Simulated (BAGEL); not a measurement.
# AlClF2 (SMILES [F][Al]([F])[Cl]) at B3LYP/6-31G(d) (density fitting with cc-pvqz-jkfit, spherical functions)

What is the energy change on altering one bond length of AlClF2 at B3LYP/6-31G* (density fitting with cc-pvqz-jkfit, spherical functions)? 

The results are computed with BAGEL 1.2.2.

11 further runs of the same task are left out: 1 that didn't finish, 10 set aside as unsound or not needed.

### Step 1. The system as given

AlClF2 has 4 atoms, charge 0, and is taken as a singlet. As SMILES, `[F][Al]([F])[Cl]`. Geometry: relaxed at PBE0-D4/def2-TZVP.

Bond lengths: F1–Al2 1.631 Å, Al2–F3 1.631 Å, Al2–Cl4 2.061 Å. Angles: F1–Al2–F3 119.0°, F1–Al2–Cl4 120.5°, F3–Al2–Cl4 120.5°.

### Step 2. The energy at B3LYP/6-31G(d) (density fitting with cc-pvqz-jkfit, spherical functions)

calc.json reads:

```json
{ "bagel": [

{
  "title": "molecule",
  "basis": "6-31gs.json",
  "df_basis": "cc-pvqz-jkfit",
  "angstrom": true,
  "geometry": [
    { "atom": "F", "xyz": [       0.997200,       0.721760,       1.149640 ] },
    { "atom": "Al", "xyz": [       0.069280,      -0.050750,       0.053570 ] },
    { "atom": "F", "xyz": [       0.273490,      -1.653820,      -0.164660 ] },
    { "atom": "Cl", "xyz": [      -1.339980,       0.982810,      -1.038560 ] }
  ]
},

{
  "title": "ks",
  "xc_func": "b3lyp"
},

{
  "title": "print",
  "file": "orbitals.molden",
  "orbitals": true
}

]}
```

The basis set 6-31G* is read from a file made from the Basis Set Exchange's data (not shown).

The run is started by

```console
$ BAGEL_NUM_THREADS=1 BAGEL calc.json > calc.out
```

Output:

```text
* using 1 threads per process

  ===============================================================
  ===============================================================

  *** Geometry ***

  { "atom" : "F", "xyz" : [      1.884435,      1.363929,      2.172505 ] },
  { "atom" : "Al", "xyz" : [      0.130920,     -0.095904,      0.101233 ] },
  { "atom" : "F", "xyz" : [      0.516821,     -3.125267,     -0.311162 ] },
  { "atom" : "Cl", "xyz" : [     -2.532195,      1.857242,     -1.962594 ] },

  Number of auxiliary basis functions:      508

  Since a DF basis is specified, we compute 2- and 3-index integrals:
    o Being stored without compression. Storage requirement is 0.017 GB

  Number of basis functions:       64
  Number of electrons      :       48

    * METHOD: MOLECULE                             0.22

  *** Kohn-Sham DFT ***

    * Removing 5911 points whose weight is below 1.00e-10
    * Grid points: 53713

  === Nuclear Repulsion ===
   198.3479351707

       - DIIS with orbital gradients will be used.

  === KS iteration (b3lyp / 6-31gs.json) ===
      0       -885.53318070          0.14625508           0.17
      1       -878.13199740          0.16164130           0.13
      2       -877.46145608          0.12570078           0.12
      3       -841.89028394          0.19501660           0.12
      4       -902.12643237          0.02392034           0.12
      5       -902.45398315          0.01033492           0.12
      6       -902.51010798          0.00518771           0.12
      7       -902.50046622          0.00569642           0.12
      8       -902.51692983          0.00128304           0.12
      9       -902.51803933          0.00010017           0.12
     10       -902.51804201          0.00003168           0.12
     11       -902.51804229          0.00001591           0.12
     12       -902.51804236          0.00000376           0.12
     13       -902.51804236          0.00000057           0.12
     14       -902.51804236          0.00000037           0.12
     15       -902.51804236          0.00000004           0.12
     16       -902.51804236          0.00000002           0.12
     17       -902.51804236          0.00000000           0.12
    * SCF iteration converged.

    * Permanent dipole moment:
           (    0.021179,    -0.015739,     0.016844) a.u.

    * METHOD: KS                                   2.40

    * METHOD: PRINT                                0.01

  ===============================================================
```

Wall time 2.8 s (1 thread of Arm Neoverse V1, shared host); peak memory 0.21 GiB.

### Step 3. The distorted shape, same level

input.json reads:

```json
{ "bagel" : [

{
  "title" : "molecule",
  "basis" : "6-31gs.json",
  "df_basis" : "cc-pvqz-jkfit",
  "angstrom" : true,
  "geometry" : [
    { "atom" : "F", "xyz" : [       1.136386,       0.837635,       1.314049 ] },
    { "atom" : "Al", "xyz" : [       0.069280,      -0.050750,       0.053570 ] },
    { "atom" : "F", "xyz" : [       0.273490,      -1.653820,      -0.164660 ] },
    { "atom" : "Cl", "xyz" : [      -1.339980,       0.982810,      -1.038560 ] }
  ]
},

{
  "title" : "ks",
  "xc_func" : "b3lyp"
},

{
  "title" : "print",
  "file" : "orbitals.molden",
  "orbitals" : true
}

]}
```

The basis set 6-31G* is read from a file made from the Basis Set Exchange's data (not shown).

The run is started by

```console
$ BAGEL_NUM_THREADS=1 BAGEL input.json > input.out
```

Output:

```text
* using 1 threads per process

  ===============================================================
  ===============================================================

  *** Geometry ***

  { "atom" : "F", "xyz" : [      2.147458,      1.582901,      2.483193 ] },
  { "atom" : "Al", "xyz" : [      0.130920,     -0.095904,      0.101233 ] },
  { "atom" : "F", "xyz" : [      0.516821,     -3.125267,     -0.311162 ] },
  { "atom" : "Cl", "xyz" : [     -2.532195,      1.857242,     -1.962594 ] },

  Number of auxiliary basis functions:      508

  Since a DF basis is specified, we compute 2- and 3-index integrals:
    o Being stored without compression. Storage requirement is 0.017 GB

  Number of basis functions:       64
  Number of electrons      :       48

    * METHOD: MOLECULE                             0.24

  *** Kohn-Sham DFT ***

    * Removing 5702 points whose weight is below 1.00e-10
    * Grid points: 53922

  === Nuclear Repulsion ===
   190.7968507360

       - DIIS with orbital gradients will be used.

  === KS iteration (b3lyp / 6-31gs.json) ===
      0       -885.31274149          0.14295787           0.19
      1       -877.09890009          0.16740202           0.14
      2       -876.02189784          0.12384491           0.12
      3       -841.36886831          0.19115010           0.12
      4       -901.76350325          0.03923244           0.12
      5       -901.96930083          0.04445876           0.12
      6       -902.26208645          0.02802812           0.12
      7       -902.31529749          0.02196084           0.12
      8       -902.44806636          0.01126311           0.12
      9       -902.49555513          0.00049116           0.12
     10       -902.49565237          0.00017433           0.12
     11       -902.49566452          0.00004884           0.12
     12       -902.49566534          0.00000537           0.12
     13       -902.49566535          0.00000325           0.12
     14       -902.49566535          0.00000182           0.12
     15       -902.49566535          0.00000053           0.12
     16       -902.49566535          0.00000007           0.12
     17       -902.49566535          0.00000006           0.12
     18       -902.49566535          0.00000001           0.12
    * SCF iteration converged.

    * Permanent dipole moment:
           (    0.233122,     0.109171,     0.253810) a.u.

    * METHOD: KS                                   2.58

    * METHOD: PRINT                                0.01

  ===============================================================
```

Run time: 3 s. Hardware: 1 thread of Arm Neoverse V1, shared host; peak memory 0.21 GiB.

### Step 4. Results

At B3LYP/6-31G* (density fitting with cc-pvqz-jkfit, spherical functions):

| quantity | value |
| --- | --- |
| first shape: total energy | -902.51804 Eh |
| first shape: dipole moment | 0.08 D |
| first shape: HOMO energy | -9.49 eV |
| first shape: LUMO energy | -1.58 eV |
| first shape: HOMO–LUMO gap | 7.91 eV |
| distorted shape: total energy | -902.49567 Eh |
| distorted shape: dipole moment | 0.92 D |
| distorted shape: HOMO energy | -9.65 eV |
| distorted shape: LUMO energy | -2.09 eV |
| distorted shape: HOMO–LUMO gap | 7.55 eV |
| energy change with the F1–Al2 bond stretched from 1.631 to 1.875 Å | 0.609 eV |

What this shows: With the F1–Al2 bond stretched from 1.631 to 1.875 Å the energy rises by 0.61 eV (58.8 kJ/mol). The first shape isn't relaxed at this level, so the change isn't measured from a minimum.
